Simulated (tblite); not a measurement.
# GFN2-xTB run of BAsH6 (SMILES [BH3-][AsH3+])

We compute a geometry optimisation of BAsH6. 

The calculation is run with tblite 0.8.0.

10 further runs of the same task are left out: 10 set aside as unsound or not needed.

## 1. The structure to begin with

The species is BAsH6 (8 atoms), meant as a singlet with charge 0. As SMILES, `[BH3-][AsH3+]`. Geometry: a GFN2-xTB relaxation, a rough one for these elements and not checked as a minimum. The run starts from this shape.

Bond lengths: B1–As2 2.062 Å, B1–H3 1.190 Å, B1–H4 1.190 Å, B1–H5 1.190 Å, As2–H6 1.486 Å, As2–H7 1.486 Å, As2–H8 1.486 Å. Some angles: B1–As2–H6 122.6°, B1–As2–H7 122.4°, B1–As2–H8 122.7°, As2–B1–H3 103.8°, As2–B1–H4 103.8°, As2–B1–H5 103.8°, H6–As2–H7 93.6°, H6–As2–H8 93.9°, H7–As2–H8 93.7°, H3–B1–H4 114.5°.

## 2. A structure relaxation at GFN2-xTB

molecule.xyz reads:

```xyz
8
start geometry
B     -0.651120     0.190150    -1.019600
As     0.447100    -0.128100     0.696730
H     -1.750870    -0.151250    -0.720840
H     -0.122300    -0.503640    -1.828500
H     -0.535120     1.357700    -1.218150
H      0.133120     0.545590     1.983950
H      0.576910    -1.470210     1.321860
H      1.902290     0.159770     0.784540
```

run.py reads:

```python
# GFN2-xTB geometry optimisation
import json
import numpy as np
from tblite.interface import Calculator
from tblite.interface import symbols_to_numbers
from scipy.optimize import minimize

symbols = list(map(str, np.loadtxt("molecule.xyz", skiprows=2, usecols=0, dtype=str, ndmin=1)))
numbers = np.array(symbols_to_numbers(symbols))
positions = np.loadtxt("molecule.xyz", skiprows=2, usecols=(1, 2, 3), ndmin=2) / 0.5291772

tb = Calculator("GFN2-xTB", numbers, positions, charge=0, uhf=0)
tb.set("verbosity", 0)
tb.set("accuracy", 0.01)
last, frames, energies, grads = [None], [], [], []

def fun(x):
    tb.update(x.reshape(-1, 3))
    last[0] = tb.singlepoint(last[0])
    return float(last[0].get('energy')), last[0].get('gradient').ravel()

def show(x):
    e, g = fun(x)
    frames.append(x.reshape(-1, 3).tolist())
    energies.append(e)
    grads.append(g.reshape(-1, 3).tolist())
    print(f"{len(energies) - 1:4d} {e:16.9f} {np.abs(g).max():12.3e} {np.linalg.norm(g):12.3e}")

print("step      energy/Eh       max grad     grad norm")
show(positions.ravel())
opt = minimize(fun, positions.ravel(), jac=True, method="BFGS", callback=show, options={"gtol": 3e-05, "maxiter": 500})
print("converged:", opt.success, "-", opt.message)
fun(opt.x)
result = last[0]
final = opt.x.reshape(-1, 3)
print("final geometry (angstrom)")
for s, p in zip(symbols, final * 0.529177210903):
    print(f"{s:<2} {p[0]:12.6f} {p[1]:12.6f} {p[2]:12.6f}")
print(f"Total energy: {result.get('energy') * 2625.4996:.8f} kJ/mol")
eps = np.atleast_2d(result.get("orbital-energies")) * 27.211386
occ = np.atleast_2d(result.get("orbital-occupations"))
filled = occ.sum(axis=0) if eps.shape[0] == 1 else occ[0]
homo = np.nonzero(filled > 0.5)[0].max()
print(f"HOMO {eps[0, homo]:.4f} eV")
if homo + 1 < eps.shape[1]:
    print(f"LUMO {eps[0, homo + 1]:.4f} eV, gap {eps[0, homo + 1] - eps[0, homo]:.4f} eV")
mu = result.get("dipole") * 2.541746
print(f"Dipole moment: {np.linalg.norm(mu):.4f} D, components " + " ".join(f"{c:.4f}" for c in mu))
q = result.get("charges")
print("Charges:", " ".join(f"{s}{i + 1}={c:+.4f}" for i, (s, c) in enumerate(zip(symbols, q))))
out = {k: np.asarray(result.get(k)).tolist() for k in ("energy", "gradient", "charges", "dipole", "orbital-energies", "orbital-occupations")}
out.update(symbols=symbols, positions=(positions * 0.529177210903).tolist(), final=final.tolist(), frames=frames, step_energies=energies, grads=grads, success=bool(opt.success))
json.dump(out, open("results.json", "w"))
```

Started as:

```
python run.py
```

The program printed:

```text
step      energy/Eh       max grad     grad norm
   0     -6.639507931    2.976e-04    6.298e-04
   1     -6.639508286    2.449e-04    5.052e-04
   2     -6.639508833    1.479e-04    3.252e-04
   3     -6.639509168    1.769e-04    3.365e-04
   4     -6.639509300    1.578e-04    3.310e-04
   5     -6.639509511    1.085e-04    2.675e-04
   6     -6.639509686    7.463e-05    1.744e-04
   7     -6.639509725    5.609e-05    1.388e-04
   8     -6.639509761    3.800e-05    1.104e-04
   9     -6.639509780    4.254e-05    1.025e-04
  10     -6.639509804    5.845e-05    1.001e-04
  11     -6.639509821    5.432e-05    9.127e-05
  12     -6.639509834    3.240e-05    7.292e-05
  13     -6.639509842    2.293e-05    6.220e-05
converged: True - Optimization terminated successfully.
final geometry (angstrom)
B     -0.650311     0.190294    -1.018170
As     0.445873    -0.129483     0.696643
H     -1.750691    -0.151493    -0.719770
H     -0.121665    -0.503353    -1.828074
H     -0.534351     1.357741    -1.218429
H      0.133994     0.546619     1.982515
H      0.576613    -1.471425     1.320994
H      1.900549     0.161110     0.784280
Total energy: -17432.03043537 kJ/mol
HOMO -10.9020 eV
LUMO -4.3077 eV, gap 6.5942 eV
Dipole moment: 3.1220 D, components 1.6606 -0.4851 2.5988
Charges: B1=+0.1569 As2=+0.0677 H3=-0.0836 H4=-0.0836 H5=-0.0836 H6=+0.0087 H7=+0.0087 H8=+0.0087
```

It took 1.1 s on 1 thread of Intel Xeon at 2.70GHz, shared host.

The path in brief:

```
step  energy from the first frame kept (eV)  largest force (eV/Å)
   0                                 0.0000                0.0195
   1                                 0.0000                0.0152
   2                                 0.0000                0.0085
   3                                 0.0000                0.0094
   4                                 0.0000                0.0084
   5                                 0.0000                0.0059
   6                                 0.0000                0.0052
   7                                 0.0000                0.0039
   8                                 0.0000                0.0029
   9                                 0.0000                0.0027
  10                                -0.0001                0.0032
  11                                -0.0001                0.0033
  12                                -0.0001                0.0022
  13                                -0.0001                0.0016
```

After the run. Bond lengths: B1–As2 2.060 Å, B1–H3 1.190 Å, B1–H4 1.190 Å, B1–H5 1.190 Å, As2–H6 1.486 Å, As2–H7 1.486 Å, As2–H8 1.486 Å. Some angles: B1–As2–H6 122.5°, B1–As2–H7 122.5°, B1–As2–H8 122.7°, As2–B1–H3 103.8°, As2–B1–H4 103.9°, As2–B1–H5 103.9°, H6–As2–H7 93.8°, H6–As2–H8 93.8°, H7–As2–H8 93.8°, H3–B1–H4 114.4°.

## 3. Results

At GFN2-xTB:

```
               quantity        value
total energy at the end  -6.63951 Eh
          dipole moment       3.12 D
            HOMO energy    -10.90 eV
            LUMO energy     -4.31 eV
          HOMO–LUMO gap      6.59 eV
```

What this shows: At the final geometry: Bond lengths: B1–As2 2.060 Å, B1–H3 1.190 Å, B1–H4 1.190 Å, B1–H5 1.190 Å, As2–H6 1.486 Å, As2–H7 1.486 Å, As2–H8 1.486 Å. Some angles: B1–As2–H6 122.5°, B1–As2–H7 122.5°, B1–As2–H8 122.7°, As2–B1–H3 103.8°, As2–B1–H4 103.9°, As2–B1–H5 103.9°, H6–As2–H7 93.8°, H6–As2–H8 93.8°, H7–As2–H8 93.8°, H3–B1–H4 114.4°. The optimisation took 13 steps and changed the energy by -0.000 eV.
